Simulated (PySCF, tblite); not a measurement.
**C₄H₁₂AsB: geometry, infrared bands and NMR shifts**

Wanted: the infrared bands and NMR shifts of C₄H₁₂AsB (`C=C[C@@H](C)[BH2-][AsH3+]`), by calculation.

The runs use tblite 0.8.0 and PySCF 2.14.0, with density-fitted response routines of our own; the level of theory stands in each step. All values are computed, except where a source is named. Atoms count from 0, in the outputs and in this text.

## (1) The molecule as given

18 atoms, charge 0, multiplicity 1; geometry from: force field or distance geometry start.

Bonds of the start (Å): C0–C1 1.34, C1–C2 1.52, C2–C3 1.53, C2–B4 1.61, B4–As5 2.05, C0–H6 1.09, C0–H7 1.09, C1–H8 1.07, C2–H9 1.10, C3–H10 1.12, C3–H11 1.12, C3–H12 1.10, B4–H13 1.20, B4–H14 1.20, As5–H15 1.58, As5–H16 1.56, As5–H17 1.56.

## (2) Relaxing the molecule with GFN2-xTB

The job: settings as JSON, then the geometry in Å.

```
{"job": {"kind": "relax", "xc": "GFN2-xTB", "basis": "xTB"}, "charge": 0, "multiplicity": 1}
C     -1.011800     1.272000     1.626800
C     -1.146500     0.531600     0.516700
C     -0.184700    -0.611200     0.225700
C     -0.982700    -1.903200     0.057900
B      0.647000    -0.284700    -1.110400
As     1.947200     1.271400    -0.799200
H     -1.715700     2.090100     1.806500
H     -0.225200     1.093800     2.354200
H     -1.935400     0.749500    -0.174200
H      0.527100    -0.746900     1.059200
H     -0.294000    -2.763000    -0.120900
H     -1.550000    -2.129100     1.000900
H     -1.707900    -1.839800    -0.767400
H      1.286300    -1.240700    -1.442400
H     -0.092000     0.011800    -2.009000
H      2.597600     0.856100     0.576300
H      2.865000     1.167400    -2.058800
H      0.967100     2.481100    -0.753500
```

Launch:

```bash
> OMP_NUM_THREADS=1 python probes_run.py task.json out
```

One launch serves the whole session: the jobs run in the order shown.

**Question.** This job is followed by: GFN2-xTB harmonic vibrations, gas phase; GIAO PBE0/pcSseg-1 NMR shielding, non-relativistic, gas phase. What will the session give for the following? strongest single infrared mode (GFN2-xTB); zero-point energy (GFN2-xTB); 13C shifts against TMS (PBE0/pcSseg-1); 1H shifts against TMS (PBE0/pcSseg-1, means over atoms taken as alike); 11B shifts against BF3·OEt2 (PBE0/pcSseg-1); 75As shifts against AsH3 (PBE0/pcSseg-1); surface potential, least and greatest.

The runs gave:

| quantity | value |
| --- | --- |
| strongest single infrared mode (GFN2-xTB) | 2030 cm⁻¹, 544 km/mol |
| zero-point energy (GFN2-xTB) | 87.9 kcal/mol |
| 13C shifts against TMS (PBE0/pcSseg-1) | 165.7, 110.1, 35.7, 21.0 ppm |
| 1H shifts against TMS (PBE0/pcSseg-1, means over atoms taken as alike) | 6.45, 4.83, 4.71, 3.46, 2.53, 2.29, 1.82, 1.22 ppm |
| 11B shifts against BF3·OEt2 (PBE0/pcSseg-1) | -21.6 ppm |
| 75As shifts against AsH3 (PBE0/pcSseg-1) | 246 ppm |
| surface potential, least and greatest | -0.95 V and 1.17 V |

**Reading.** The optimisation took 89 steps and gained 1.527 eV; among the close pairs (by a distance rule), As5–H15 changed most, from 1.577 to 1.484 Å. No mode is imaginary among the 48: a minimum at this level. GFN2-xTB is a fitted tight-binding method: band positions and strengths are rough. Its intensities can rank the bands wrongly. The most deshielded hydrogen is H8 (hydrogen on an alkene CH), at 6.45 ppm: olefinic region. At PBE0/pcSseg-1: The widest tensor belongs to C1: span 251 ppm, with a paramagnetic part of -237 ppm. Spin-orbit coupling is left out, which matters for shieldings and couplings at and beside the heavy atoms.

Wall times with 18 atoms in the input: PBE0/pcSseg-1 NMR shielding in PySCF, 80 s, on one thread of Arm Neoverse V1. Time covers all that its run computed. The hosts were shared with other jobs.
